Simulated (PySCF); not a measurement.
**C3H8NSi−: NMR shifts and electronic excitations in gas and solvents**

Aim: compute the NMR shifts and electronic excitations of C3H8NSi− (`C=CCN[SiH2-]`), and see what a dielectric continuum does where one was used.

Computed with PySCF 2.14.0, with density-fitted response routines of our own, on a single molecule, in the gas phase or a continuum. Atoms count from 0, in the outputs and in this text.

**1. Starting geometry**

13 atoms, charge -1, multiplicity 1; geometry from: GFN2-xTB.

Bonds of the start (Å): C0–C1 1.34, C1–C2 1.48, C2–N3 1.46, N3–Si4 1.76, C0–H5 1.08, C0–H6 1.08, C1–H7 1.08, C2–H8 1.11, C2–H9 1.10, N3–H10 1.01, Si4–H11 1.50, Si4–H12 1.51.

**2. Relaxing the molecule at PBE0-D3(BJ)/def2-SVP**

The job: settings as JSON, then the geometry in Å.

```
{"job": {"xc": "PBE0", "basis": "def2-SVP", "d3": "d3bj", "grid": 1, "kind": "geom"}, "charge": -1, "multiplicity": 1}
C     -2.176538     0.851438     0.129892
C     -1.398430    -0.227727    -0.044688
C      0.026311    -0.310825     0.353876
N      0.876165    -0.162380    -0.819755
Si     2.615346    -0.343025    -0.611049
H     -1.834637     1.703177     0.697702
H     -3.170876     0.923147    -0.286203
H     -1.763951    -1.055633    -0.642729
H      0.244044     0.451262     1.131350
H      0.258867    -1.296081     0.775317
H      0.630980     0.692277    -1.304101
H      2.699004    -1.707944     0.000881
H      2.989326     0.482800     0.601780
```

The log of the run:

```text
step   0  E = -462.78936174  max force = 0.039636
step   1  E = -462.79839839  max force = 0.015946
step   2  E = -462.79975925  max force = 0.004874
step   3  E = -462.80003023  max force = 0.003311
step   4  E = -462.80008853  max force = 0.002455
step   5  E = -462.80022861  max force = 0.001359
step   6  E = -462.80031209  max force = 0.001107
step   7  E = -462.80034864  max force = 0.000701
step   8  E = -462.80035521  max force = 0.000197
optimisation converged
```

Run time: 97 s. Hardware: 1 thread, shared host.

Relaxation path:

| step | energy from step 0 (eV) | largest force component (eV/Å) |
| --- | --- | --- |
| 0 | 0.0000 | 2.0382 |
| 1 | -0.2459 | 0.8200 |
| 2 | -0.2829 | 0.2506 |
| 3 | -0.2903 | 0.1703 |
| 4 | -0.2919 | 0.1262 |
| 5 | -0.2957 | 0.0699 |
| 6 | -0.2980 | 0.0569 |
| 7 | -0.2990 | 0.0360 |
| 8 | -0.2991 | 0.0101 |

Close pairs (by a distance rule), those that changed most:

```
   bond  before (Å)  after (Å)  change (Å)
 N3–Si4       1.761      1.844      +0.083
Si4–H12       1.514      1.578      +0.063
Si4–H11       1.498      1.560      +0.062
  C2–N3       1.457      1.433      -0.023
  C1–C2       1.482      1.500      +0.019
  C0–H5       1.079      1.096      +0.017
  C0–H6       1.080      1.095      +0.015
  C1–H7       1.085      1.099      +0.014
```

The final coordinates are the input of the step that follows.

```csv
at the end point,value
point group (found at 0.08 Å tolerance),C1
"rotational constants (GHz, main isotopes)","20.330, 1.437, 1.421"
```

**3. Nuclear shieldings: PBE0/pcSseg-1 in dimethylsulfoxide**

The job: settings as JSON, then the geometry in Å.

```
{"job": {"kind": "nmr", "xc": "PBE0", "basis": "pcSseg-1", "solvent": "dimethylsulfoxide", "pop": true}, "charge": -1, "multiplicity": 1}
C     -2.312502     0.736489     0.262691
C     -1.369031    -0.138638    -0.099020
C      0.079914    -0.093500     0.287750
N      0.935782    -0.120651    -0.861798
Si     2.740993    -0.469782    -0.726963
H     -2.074941     1.579534     0.922148
H     -3.348815     0.651330    -0.081255
H     -1.623339    -0.958757    -0.784307
H      0.242950     0.764367     0.986942
H      0.308496    -0.996509     0.886031
H      0.751173     0.682837    -1.457371
H      2.581362    -1.861148    -0.038979
H      3.027708     0.227339     0.658989
```

Method: GIAO PBE0/pcSseg-1 NMR shielding, non-relativistic, IEF-PCM dimethylsulfoxide.

The log of the run:

```text
coarse grid: 10904 points
cycle   1  E = -462.9819045570  dE =  1.112e-01  |g| = 4.522e-01  |ddm| = 3.137e+00
cycle   2  E = -462.9623046760  dE =  1.960e-02  |g| = 5.837e-01  |ddm| = 1.354e+00
cycle   3  E = -463.0421114908  dE = -7.981e-02  |g| = 8.655e-02  |ddm| = 6.711e-01
cycle   4  E = -463.0438002297  dE = -1.689e-03  |g| = 2.542e-02  |ddm| = 1.135e-01
cycle   5  E = -463.0439395408  dE = -1.393e-04  |g| = 7.312e-03  |ddm| = 2.754e-02
cycle   6  E = -463.0439519584  dE = -1.242e-05  |g| = 3.480e-03  |ddm| = 1.027e-02
cycle   7  E = -463.0439547561  dE = -2.798e-06  |g| = 7.965e-04  |ddm| = 3.446e-03
final grid: 99520 points
cycle   8  E = -463.0715640802  dE = -2.051e-05  |g| = 6.718e-03  |ddm| = 2.463e-02
cycle   9  E = -463.0715584873  dE =  5.593e-06  |g| = 8.330e-03  |ddm| = 1.384e-02
cycle  10  E = -463.0715754655  dE = -1.698e-05  |g| = 1.185e-03  |ddm| = 7.882e-03
cycle  11  E = -463.0715757835  dE = -3.180e-07  |g| = 1.640e-04  |ddm| = 9.865e-04
cycle  12  E = -463.0715757895  dE = -5.981e-09  |g| = 5.154e-05  |ddm| = 1.735e-04
cycle  13  E = -463.0715757900  dE = -4.882e-10  |g| = 2.333e-05  |ddm| = 6.604e-05
converged SCF energy = -463.0715757900

GIAO shielding tensors (ppm)
atom      isotropic    diamagn.    paramagn.     s11        s22        s33       span
  0 C       68.185     254.940    -186.756    -40.548     86.740    158.362    198.910
  1 C       29.475     255.562    -226.087    -93.522     38.093    143.854    237.377
  2 C      118.350     244.945    -126.596     90.810    111.102    153.137     62.327
  3 N      233.464     319.209     -85.744    196.750    242.037    261.605     64.855
  4 Si     395.367     877.493    -482.126    250.593    388.326    547.182    296.589
  5 H       25.969      30.977      -5.008     23.023     25.208     29.677      6.654
  6 H       26.181      28.454      -2.274     23.554     25.063     29.925      6.371
  7 H       25.027      31.143      -6.116     21.872     25.111     28.097      6.225
  8 H       27.988      31.664      -3.676     24.784     26.794     32.386      7.603
  9 H       28.196      31.182      -2.985     24.763     28.647     31.179      6.416
 10 H       32.604      33.507      -0.903     24.019     32.338     41.456     17.437
 11 H       27.213      30.526      -3.313     23.955     26.292     31.393      7.437
 12 H       27.002      30.135      -3.133     23.478     26.121     31.408      7.930
```

It took 30 s on 1 thread, shared host.

The references, computed at this level on geometries of the same kind, shield at (ppm): ¹H TMS 31.24, ¹³C TMS 185.5, ²⁹Si TMS 351.8, ¹⁵N NH3 268.5. Their shielding less the atom's gives the shift. The references are single molecules in the same continuum, so shifts against H2O, NH3, PH3, H3PO4 or CFCl3 are not on the usual liquid scales and can be off by tens of ppm. Atoms listed in one row are averaged.

```
   atoms                                 environment  σ (ppm)  δ (ppm)
      C1                                   alkene CH     29.5    156.0
      C0                        terminal =CH2 carbon     68.2    117.3
      C2                 allylic sp3 CH2 bonded to N    118.3     67.1
      H7                    hydrogen on an alkene CH    25.03     6.21
      H5          hydrogen on a terminal =CH2 carbon    25.97     5.27
      H6          hydrogen on a terminal =CH2 carbon    26.18     5.06
H11, H12           hydrogen on a silicon bonded to N    27.11     4.13
  H8, H9  hydrogen on an allylic sp3 CH2 bonded to N    28.09     3.15
     H10      hydrogen on a nitrogen bonded to C, Si    32.60    -1.37
      N3                 nitrogen bonded to C, Si, H    233.5     35.1
     Si4                    silicon bonded to N, 2 H    395.4    -43.6
```

Charges from the same density, by scheme (e):

```csv
atoms,Mulliken,IAO,Hirshfeld,ESP fit
C0,-0.21,-0.35,-0.13,-0.51
C1,-0.27,-0.14,-0.05,-0.35
C2,0.05,-0.14,-0.05,0.65
N3,-0.73,-0.66,-0.29,-0.65
Si4,-0.03,-0.16,-0.30,-0.89
```

Mayer bond orders: C0–C1 1.96, C1–C2 1.03, C2–N3 0.97, N3–Si4 0.82.

**4. Nuclear shieldings: PBE0/pcSseg-1 in methanol**

Same as in step 3 but for these lines:

```diff
@@ -1,2 +1,2 @@
-{"job": {"kind": "nmr", "xc": "PBE0", "basis": "pcSseg-1", "solvent": "dimethylsulfoxide", "pop": true}, "charge": -1, "multiplicity": 1}
+{"job": {"kind": "nmr", "xc": "PBE0", "basis": "pcSseg-1", "solvent": "methanol", "pop": false}, "charge": -1, "multiplicity": 1}
 C     -2.312502     0.736489     0.262691
```

Method: GIAO PBE0/pcSseg-1 NMR shielding, non-relativistic, IEF-PCM methanol.

The log of the run:

```text
coarse grid: 10904 points
cycle   1  E = -462.9808938826  dE =  1.122e-01  |g| = 4.524e-01  |ddm| = 3.137e+00
cycle   2  E = -462.9611354543  dE =  1.976e-02  |g| = 5.844e-01  |ddm| = 1.356e+00
cycle   3  E = -463.0411544796  dE = -8.002e-02  |g| = 8.673e-02  |ddm| = 6.732e-01
cycle   4  E = -463.0428501593  dE = -1.696e-03  |g| = 2.545e-02  |ddm| = 1.136e-01
cycle   5  E = -463.0429896751  dE = -1.395e-04  |g| = 7.362e-03  |ddm| = 2.748e-02
cycle   6  E = -463.0430022677  dE = -1.259e-05  |g| = 3.489e-03  |ddm| = 1.027e-02
cycle   7  E = -463.0430050765  dE = -2.809e-06  |g| = 7.958e-04  |ddm| = 3.436e-03
final grid: 99520 points
cycle   8  E = -463.0706156589  dE = -2.050e-05  |g| = 6.721e-03  |ddm| = 2.464e-02
cycle   9  E = -463.0706100417  dE =  5.617e-06  |g| = 8.338e-03  |ddm| = 1.386e-02
cycle  10  E = -463.0706270536  dE = -1.701e-05  |g| = 1.187e-03  |ddm| = 7.900e-03
cycle  11  E = -463.0706273728  dE = -3.192e-07  |g| = 1.643e-04  |ddm| = 9.890e-04
cycle  12  E = -463.0706273788  dE = -5.997e-09  |g| = 5.182e-05  |ddm| = 1.734e-04
cycle  13  E = -463.0706273793  dE = -4.920e-10  |g| = 2.341e-05  |ddm| = 6.582e-05
converged SCF energy = -463.0706273793

GIAO shielding tensors (ppm)
atom      isotropic    diamagn.    paramagn.     s11        s22        s33       span
  0 C       68.339     254.950    -186.610    -40.325     87.019    158.324    198.648
  1 C       29.382     255.553    -226.171    -93.643     37.932    143.859    237.502
  2 C      118.320     244.924    -126.604     90.774    111.077    153.110     62.336
  3 N      233.371     319.185     -85.814    196.630    242.005    261.477     64.847
  4 Si     395.249     877.485    -482.236    250.198    388.410    547.138    296.940
  5 H       25.979      30.991      -5.012     23.038     25.216     29.684      6.646
  6 H       26.194      28.468      -2.274     23.568     25.073     29.940      6.372
  7 H       25.025      31.146      -6.121     21.865     25.115     28.094      6.229
  8 H       27.990      31.664      -3.674     24.788     26.796     32.385      7.597
  9 H       28.194      31.175      -2.980     24.764     28.646     31.173      6.408
 10 H       32.614      33.510      -0.896     24.027     32.357     41.458     17.431
 11 H       27.208      30.518      -3.310     23.948     26.285     31.390      7.442
 12 H       26.996      30.129      -3.133     23.470     26.117     31.402      7.932
```

Run time: 24 s. Hardware: 1 thread, shared host.

This run: δ C1 156.1, C0 117.1, C2 67.1, N3 35.1, H7 6.21, H5 5.26 ppm.

(Continued in part 2 of 2.)
